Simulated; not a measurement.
# 4 CH3CH2OH in a periodic box: molecular dynamics, part 2 of 3

The plan is to see how the packed molecules move, order and perhaps react. The start is relaxed first. Runs: 300 steps of 0.5 fs under a Langevin thermostat at 1000 K; 400 steps of 0.5 fs under a Langevin thermostat at 1000 K. The molecules were packed at random to 0.789 g/cm³.

DFT PBE, plane waves, PAW, scalar-relativistic, no spin polarisation. Earlier steps stand in the parts before.

## (6) The trajectory

One step in 22; energies are changes from step 0; msd is the mean square displacement from the start, the centre of mass held:

```csv
time (fs),T (K),potential energy change (meV/atom),msd H (Å²),msd C (Å²),msd O (Å²)
0.0,972,0.0,0.000,0.000,0.000
11.0,806,47.4,0.067,0.011,0.011
22.0,680,61.3,0.184,0.041,0.029
33.0,614,73.5,0.325,0.075,0.037
44.0,738,91.5,0.379,0.116,0.044
55.0,920,78.0,0.580,0.139,0.056
66.0,870,79.6,0.633,0.173,0.067
77.0,979,70.3,0.716,0.218,0.102
88.0,857,65.8,0.863,0.267,0.136
99.0,845,62.5,1.030,0.332,0.184
110.0,763,85.1,1.170,0.424,0.248
121.0,752,101.3,1.375,0.451,0.293
132.0,754,74.6,1.482,0.471,0.280
143.0,914,76.6,1.640,0.478,0.284
150.0,825,85.9,1.809,0.480,0.292
```

time (fs), T (K) and a bar:
```
      0.0        972 ############################
      6.5        504 
     13.0        761 ################
     19.5        612 #######
     26.0        612 #######
     32.5        610 ######
     39.0        614 #######
     45.5        777 ################
     52.0        820 ###################
     58.5        894 ########################
     65.0        927 ##########################
     71.5        896 ########################
     78.5       1000 ##############################
     85.0        877 #######################
     91.5        887 #######################
     98.0        729 ##############
    104.5        970 ############################
    111.0        785 #################
    117.5        896 ########################
    124.0        748 ###############
    130.5        741 ##############
    137.0        924 #########################
    143.5        953 ###########################
    150.0        825 ###################
```

Pair distribution over the second half of the run:

```csv
r (Å),g H–H,g C–H,g O–H
0.68,0.00,0.00,0.00
0.84,0.00,0.01,1.48
1.00,0.00,6.27,6.57
1.16,0.00,9.88,0.33
1.32,0.00,0.34,0.00
1.48,0.03,0.00,0.00
1.64,0.98,0.00,0.00
1.80,2.03,0.15,0.13
1.96,0.88,0.96,1.15
2.12,0.72,2.42,2.09
2.28,1.17,1.57,1.40
2.44,1.31,0.32,1.07
2.60,1.14,0.26,1.34
2.76,1.02,0.47,1.08
2.92,1.10,0.66,1.04
3.08,1.10,0.93,0.88
3.24,0.90,0.93,1.06
3.40,1.02,0.83,1.08
3.56,0.96,0.95,0.70
```

First peaks of g(r) (not always the tallest), and, where a minimum follows, the mean number of second-named atoms round a first-named one up to the next minimum:

```csv
pair,peak (Å),height,minimum (Å),neighbours
H–H,1.80,2.0,2.04,1.6
C–H,1.08,12.7,1.48,2.5
O–H,1.00,6.6,1.24,1.0
```

Maxima of the velocity power spectrum (cm⁻¹, relative height; resolution about 440 cm⁻¹): 1280 (60), 2890 (36).

## (7) Positions and forces

Positions (Å) and forces (eV/Å):

```xyz
36
Lattice="7.294 0.000 0.000 0.000 7.294 0.000 0.000 0.000 7.294" Properties=species:S:1:pos:R:3:forces:R:3 pbc="T T T" time_fs=50.0 T=810 dE=3.2257
C     3.537    0.286    6.623    1.943    0.538    0.026
C     4.548    1.126    7.476    0.073   -0.113    1.102
O     5.723    0.273    7.943   -1.273    1.451   -0.597
H     6.424    0.933    8.152   -0.398   -0.379   -0.207
H     4.979    1.883    6.866    0.516    0.854   -0.988
H     4.123    1.721    8.358    0.252   -1.243   -0.953
H     2.802    0.920    6.037    0.696   -0.581    0.852
H     4.271   -0.191    5.878   -1.384    0.025    0.808
H     3.058   -0.422    7.320   -0.086   -0.099   -0.634
C     5.522    5.200    2.202    2.044   -0.543   -3.168
C     4.711    5.420    3.417   -2.523    1.149   -2.298
O     3.519    4.625    3.438   -0.009    1.243   -0.775
H     3.726    3.906    3.984    0.166   -1.996    1.430
H     5.431    5.131    4.145    0.185    0.550    1.912
H     4.224    6.449    3.363    1.371   -0.540    0.785
H     6.251    6.073    2.055   -0.845   -1.296    0.161
H     6.091    4.267    2.270    0.604   -0.101    0.912
H     5.153    4.896    1.150   -0.766    1.432    1.358
C     2.382    1.759    2.716    0.313    1.066    0.241
C     1.031    2.229    2.134    4.878    0.327   -4.340
O     1.296    3.630    1.877   -2.237    0.247   -0.237
H     0.576    3.916    1.239    0.935   -0.162    0.861
H     1.003    1.787    1.051   -0.537    0.001    1.526
H     0.214    1.988    2.693   -2.549   -0.454    1.753
H     2.669    0.696    2.645   -0.078    0.447   -0.132
H     3.180    2.539    2.510   -0.508   -1.197   -1.454
H     2.452    2.105    3.717   -0.816   -0.578    2.099
C     2.373    3.962    6.308   -1.677   -1.850    0.178
C     1.083    4.688    5.838    1.049   -4.015   -0.281
O    -0.006    3.753    5.952   -1.131    0.525   -0.610
H    -0.652    3.965    5.227    0.641   -0.217    0.899
H     0.940    5.627    6.223   -0.823    2.366    2.031
H     1.267    4.894    4.816    0.232    0.096   -1.612
H     3.011    4.768    6.384    2.297    1.444    0.297
H     2.430    3.309    7.256   -0.691    1.403   -1.115
H     2.657    3.282    5.487    0.134    0.200    0.168
36
Lattice="7.294 0.000 0.000 0.000 7.294 0.000 0.000 0.000 7.294" Properties=species:S:1:pos:R:3:forces:R:3 pbc="T T T" time_fs=100.0 T=916 dE=1.9905
C     3.436    0.510    7.111   -1.256    0.103   -1.095
C     4.626    1.312    7.223    2.812    0.129   -1.333
O     5.598    0.385    7.820    0.178    0.867   -0.835
H     6.386    0.928    7.714    0.885   -0.303    0.320
H     4.980    1.739    6.160   -0.491   -1.040    1.673
H     4.675    2.174    7.849   -0.784    0.981    0.776
H     2.612    1.134    6.800   -0.830    0.065    0.201
H     3.610   -0.167    6.299    0.021   -0.659   -0.703
H     3.263   -0.114    7.961   -0.426   -0.117    0.982
C     5.167    4.831    2.157   -3.162   -3.359    2.550
C     4.788    5.383    3.526    0.899    1.058   -0.819
O     3.519    5.008    4.019   -1.236   -0.415   -0.528
H     2.751    5.003    3.358    1.705    0.296    0.519
H     5.560    4.956    4.268   -1.009    1.355   -0.513
H     4.741    6.503    3.306    0.719   -0.688    1.143
H     5.950    5.202    1.646    2.449    1.939   -1.710
H     5.332    3.753    2.266    0.502   -0.339    0.237
H     4.235    4.746    1.648   -0.777    0.783   -1.359
C     2.338    2.174    3.538    0.225   -0.560    0.535
C     1.040    2.378    2.675   -0.052    1.174    3.185
O     0.739    3.740    2.280    1.292   -0.120    0.093
H     0.294    3.639    1.434   -0.209    0.353   -0.635
H     1.000    1.736    1.855   -0.095   -1.284   -1.559
H     0.207    2.191    3.391    0.193   -0.736   -0.366
H     2.078    1.458    4.409    0.362    1.096   -1.171
H     3.263    1.736    3.059   -0.991    0.184   -0.204
H     2.728    3.137    3.944   -0.532   -0.698    0.016
C     2.454    4.238    6.588    0.401    0.411   -1.151
C     1.216    4.588    5.824   -1.387   -1.647    0.851
O     0.085    3.675    6.324    1.228    0.908   -0.724
H    -0.543    3.712    5.584   -0.225   -0.152    0.247
H     0.906    5.582    5.987   -0.517    1.628    0.790
H     1.210    4.548    4.736    0.488   -0.689   -0.243
H     3.264    4.940    6.360   -0.173   -0.162    0.110
H     2.318    4.156    7.632   -0.662    0.561    1.523
H     2.783    3.250    6.368    0.454   -0.923   -0.806
36
Lattice="7.294 0.000 0.000 0.000 7.294 0.000 0.000 0.000 7.294" Properties=species:S:1:pos:R:3:forces:R:3 pbc="T T T" time_fs=150.0 T=825 dE=3.0922
C     3.175    0.876    7.334    1.820   -1.283    1.038
C     4.731    1.327    7.192   -1.764    1.270   -0.635
O     5.739    0.627    7.837    2.099   -1.172    0.940
H     6.648    1.092    7.781   -2.323   -0.585   -0.222
H     4.943    1.400    6.125    0.013   -0.004   -0.544
H     4.782    2.342    7.587   -0.342    0.583   -0.018
H     2.547    1.817    7.292    0.454   -1.573    0.394
H     2.870    0.130    6.585    0.216    0.584   -0.609
H     3.082    0.163    8.237   -0.119    1.701   -0.456
C     5.041    4.655    2.177   -1.295   -1.282   -0.447
C     4.830    5.825    3.270   -0.445   -5.146   -1.357
O     3.654    5.318    4.078    3.150    1.914    1.154
H     2.872    5.039    3.614   -0.359    0.058   -1.542
H     5.822    5.930    3.741   -0.817   -0.226    1.207
H     4.704    6.664    2.694   -1.115    2.629   -0.986
H     5.918    4.601    1.479   -0.280    0.710    0.869
H     5.006    3.621    2.731    0.020    1.704   -0.928
H     4.185    4.657    1.378    1.008    0.038    1.647
C     2.076    2.216    3.493    0.257   -0.961   -0.772
C     0.726    2.515    2.902    0.601    0.841    1.205
O     0.828    3.832    2.434   -0.373    1.867   -2.595
H     0.259    4.074    1.623    0.970   -1.016    1.420
H     0.581    1.710    2.184   -0.860    0.066   -0.384
H     0.006    2.627    3.702   -0.983   -1.086    0.310
H     2.614    3.051    3.955   -0.223   -0.532    0.360
H     2.048    1.238    3.954   -0.082   -0.083    1.469
H     2.629    1.872    2.648    1.191    0.394   -1.072
C     2.452    4.300    6.676    1.490   -0.763   -0.127
C     1.132    4.301    5.935   -3.131    1.916    0.843
O    -0.028    3.552    6.604    0.648    0.287   -0.303
H    -0.869    3.816    6.143    1.114   -0.154    0.381
H     0.710    5.411    5.968    1.015   -1.707   -0.357
H     1.098    3.993    4.882    0.477   -0.039    0.283
H     2.518    5.211    7.319    0.168   -0.636   -0.557
H     2.785    3.422    7.332   -1.180    1.066   -0.766
H     3.272    4.275    5.867   -1.019    0.618    1.157
```

Reading of run 1. Against a set 1000 K the second half averages 855 K with a spread of 76 K (in equilibrium 36 atoms would scatter by about 136 K, over a far longer run). Over the second half H atoms stand 1.1 Å (root mean square) from where they began, and the farthest move is 2.5 Å.

## (8) Run 2

400 steps of 0.5 fs under a Langevin thermostat at 1000 K, starting from the last frame of an earlier run, with new velocities.

File input.yaml:

```yaml
accuracy: low
crystal:
  lattice:
    - [7.293633, 0.0, 0.0]
    - [0.0, 7.293633, 0.0]
    - [0.0, 0.0, 7.293633]
  atoms:
    - { symbol: C, position: [0.43528514, 0.12008145, 1.00549149] }
    - { symbol: C, position: [0.64859759, 0.18188956, 0.98606968] }
    - { symbol: O, position: [0.78679015, 0.08593889, 1.07449611] }
    - { symbol: H, position: [0.911484, 0.14967634, 1.06679662] }
    - { symbol: H, position: [0.6777139, 0.1919085, 0.83974139] }
    - { symbol: H, position: [0.65560099, 0.3210862, 1.04020172] }
    - { symbol: H, position: [0.34920912, 0.2491507, 0.99979474] }
    - { symbol: H, position: [0.39355173, 0.01787216, 0.90279686] }
    - { symbol: H, position: [0.42251674, 0.02228621, 1.12938634] }
    - { symbol: C, position: [0.69120473, 0.63817771, 0.29849184] }
    - { symbol: C, position: [0.66217013, 0.7986244, 0.44834342] }
    - { symbol: O, position: [0.50096237, 0.72911231, 0.5591285] }
    - { symbol: H, position: [0.39371359, 0.69081746, 0.49546564] }
    - { symbol: H, position: [0.79816704, 0.81299125, 0.51288901] }
    - { symbol: H, position: [0.64496602, 0.91364618, 0.36933625] }
    - { symbol: H, position: [0.81145432, 0.63082772, 0.20276012] }
    - { symbol: H, position: [0.68637481, 0.49640016, 0.37441759] }
    - { symbol: H, position: [0.57381449, 0.63855486, 0.18888136] }
    - { symbol: C, position: [0.28462647, 0.30382373, 0.47889911] }
    - { symbol: C, position: [0.09957084, 0.34482981, 0.3979203] }
    - { symbol: O, position: [0.11350205, 0.52536686, 0.33375552] }
    - { symbol: H, position: [0.03545817, 0.55856328, 0.22255444] }
    - { symbol: H, position: [0.07958754, 0.23439882, 0.29940112] }
    - { symbol: H, position: [0.00078389, 0.36022962, 0.50755285] }
    - { symbol: H, position: [0.35836335, 0.41837078, 0.54224233] }
    - { symbol: H, position: [0.2807225, 0.16970403, 0.54207417] }
    - { symbol: H, position: [0.36050246, 0.25670775, 0.36301475] }
    - { symbol: C, position: [0.33620671, 0.58949049, 0.91530122] }
    - { symbol: C, position: [0.15518434, 0.5896673, 0.81371135] }
    - { symbol: O, position: [-0.00382366, 0.4869277, 0.90547162] }
    - { symbol: H, position: [-0.11909482, 0.52318702, 0.84227068] }
    - { symbol: H, position: [0.09738237, 0.74187199, 0.81826443] }
    - { symbol: H, position: [0.15048575, 0.54747534, 0.66933455] }
    - { symbol: H, position: [0.34527288, 0.7143975, 1.00343213] }
    - { symbol: H, position: [0.38184932, 0.46919134, 1.0052526] }
    - { symbol: H, position: [0.44854089, 0.58614622, 0.80433386] }
basis:
  ecutwfc: 420.0
kpoints:
  mp_grid: { grid: [1, 1, 1] }
hamiltonian:
  xc: pbe
scf:
  occupations: { method: fermi_dirac, width: 0.02 }
  lower_state_search: "off"
md:
  timestep: 0.5
  n_steps: 400
  ensemble: nvt_langevin
  temperature: 1000.0
  initial_velocities: maxwell_boltzmann
  seed: 636311
  friction: 0.05
```

Launch:

```bash
> dft run input.yaml --threads 1 --pin off --max-ram 3072MiB --backend cpu --events-out ev --progress --plain --runs-dir out
```

Output (excerpt; [...] marks lines left out):

```text
Warning: md: disabling space-group detection — thermal motion breaks the input geometry's symmetry, so no spatial operation reduces the k-mesh or symmetrises the density; time reversal is kept, so that k and −k are solved as one point where they differ and the mesh holds both, and exact [...]
Warning: RAYON_NUM_THREADS=1 ignored (pool sized by the plan → 1); use --threads N
[...]
Pseudopotentials: kind: paw
Pseudopotential: C, paw, valence charge 4, recommended cutoff 420 eV (normal), C.paw
Pseudopotential: O, paw, valence charge 6, recommended cutoff 420 eV (normal), O.paw
[...]
Bands: 76, of which v1, the nominal top of the filled ones, is band 40 counted from 1 (39 counted from 0)
Symmetry: 1 space group operations
k-points: 1
[...]
SCF iter   1: F=—  HF=-4657.830118 eV  |F-HF|=—  |Δ(HF+E_count)|=         —  Δρ=4.61e-3  dr2=9.43e-2  ethr=1.77e-3  ⟨swp⟩=6.0  Hψ=353  notcnv=0  defer=6
[...]
md step     0: t =     0.00 fs  T =   972.2 K  F+E_penalty+E_count = -4657.81708870 eV  E_kin = 4.524100 eV  (9 SCF iters)
[...]
md step     2: t =     1.00 fs  T =   987.9 K  F+E_penalty+E_count = -4657.91747434 eV  E_kin = 4.597192 eV  (8 SCF iters)
[...]
md step     3: t =     1.50 fs  T =   979.3 K  F+E_penalty+E_count = -4657.75644827 eV  E_kin = 4.556863 eV  (8 SCF iters)
```

## (9) The log goes on: dynamics from the last frame of the run before

The log, continued (excerpt; [...] marks lines left out):

```text
md step     4: t =     2.00 fs  T =   847.0 K  F+E_penalty+E_count = -4657.51751852 eV  E_kin = 3.941212 eV  (8 SCF iters)
[...]
md step    20: t =    10.00 fs  T =  1161.6 K  F+E_penalty+E_count = -4657.50278606 eV  E_kin = 5.405141 eV  (8 SCF iters)
[...]
md step    36: t =    18.00 fs  T =   927.2 K  F+E_penalty+E_count = -4656.89140179 eV  E_kin = 4.314549 eV  (7 SCF iters)
[...]
  atom   3  O      0.48582657     0.47571561     1.29143644
  atom   4  H      0.13816561     0.57216614    -1.30280296
  atom   5  H     -0.52418003     0.35643586     2.86051338
  atom   6  H      1.55273513     1.01004838     1.14270878
  atom   7  H     -0.34722638     2.64970155     0.96052963
  atom   8  H     -0.83888023    -2.17489808    -1.11770922
[...]
--- MD trajectory: 400 steps, t = 0.0 → 200.0 fs ---
  final state: T = 1063.3 K   F+E_penalty+E_count = -4656.21002761 eV   E_kin = 4.947770 eV
```

It took 8.2 min on 1 thread of AMD EPYC 9R14 (Zen 4), shared host; peak memory 0.49 GiB.

## (10) The trajectory

The trajectory, every 29 steps (energies from step 0); msd is the mean square displacement from the start, the centre of mass held:

```csv
time (fs),T (K),potential energy change (meV/atom),msd H (Å²),msd O (Å²),msd C (Å²)
0.0,972,0.0,0.000,0.000,0.000
14.5,1162,18.3,0.176,0.022,0.027
29.0,1112,-15.9,0.304,0.048,0.064
43.5,881,17.2,0.366,0.082,0.085
58.0,954,31.6,0.418,0.113,0.097
72.5,1171,-9.3,0.428,0.138,0.089
87.0,695,5.5,0.455,0.173,0.117
101.5,758,-12.2,0.537,0.212,0.124
116.0,790,-0.2,0.573,0.287,0.165
130.5,829,-23.8,0.726,0.328,0.210
145.0,1023,-26.7,0.851,0.377,0.277
159.5,833,7.6,0.993,0.457,0.383
174.0,863,4.6,1.149,0.528,0.455
188.5,861,19.1,1.264,0.640,0.466
200.0,1063,44.6,1.377,0.687,0.462
```

time (fs), T (K) and a bar:
```
      0.0        972 ##################
      8.5        985 ##################
     17.5        962 #################
     26.0        806 #######
     35.0        781 ######
     43.5        881 ############
     52.0        988 ###################
     61.0       1002 ####################
     69.5        975 ##################
     78.5        868 ###########
     87.0        695 
     95.5        941 ################
    104.5        693 
    113.0        748 ###
    121.5        828 #########
    130.5        829 #########
    139.0        773 #####
    148.0        929 ###############
    156.5        994 ###################
    165.0        785 ######
    174.0        863 ###########
    182.5        800 #######
    191.5       1167 ##############################
    200.0       1063 #######################
```

Pair distribution over the second half of the run:

```csv
r (Å),g H–H,g C–H,g O–H
0.68,0.00,0.00,0.00
0.84,0.00,0.00,1.30
1.00,0.00,6.06,6.64
1.16,0.00,10.09,0.37
1.32,0.00,0.30,0.04
1.48,0.10,0.00,0.17
1.64,1.03,0.01,0.20
1.80,2.02,0.26,0.36
1.96,0.93,1.03,1.32
2.12,0.72,2.29,1.99
2.28,1.20,1.67,0.97
2.44,1.38,0.52,0.70
2.60,1.26,0.35,1.00
2.76,1.11,0.38,1.22
2.92,0.98,0.53,1.18
3.08,0.95,0.80,1.11
3.24,0.88,0.99,1.13
3.40,0.89,0.97,1.14
3.56,0.92,0.74,1.01
```

First peaks of g(r) (not always the tallest), and, where a minimum follows, the mean number of second-named atoms round a first-named one up to the next minimum:

```csv
pair,peak (Å),height,minimum (Å),neighbours
H–H,1.80,2.0,2.04,1.6
C–H,1.08,12.6,1.48,2.5
O–H,1.00,6.6,1.24,1.0
```

[end of part 2 of 3]
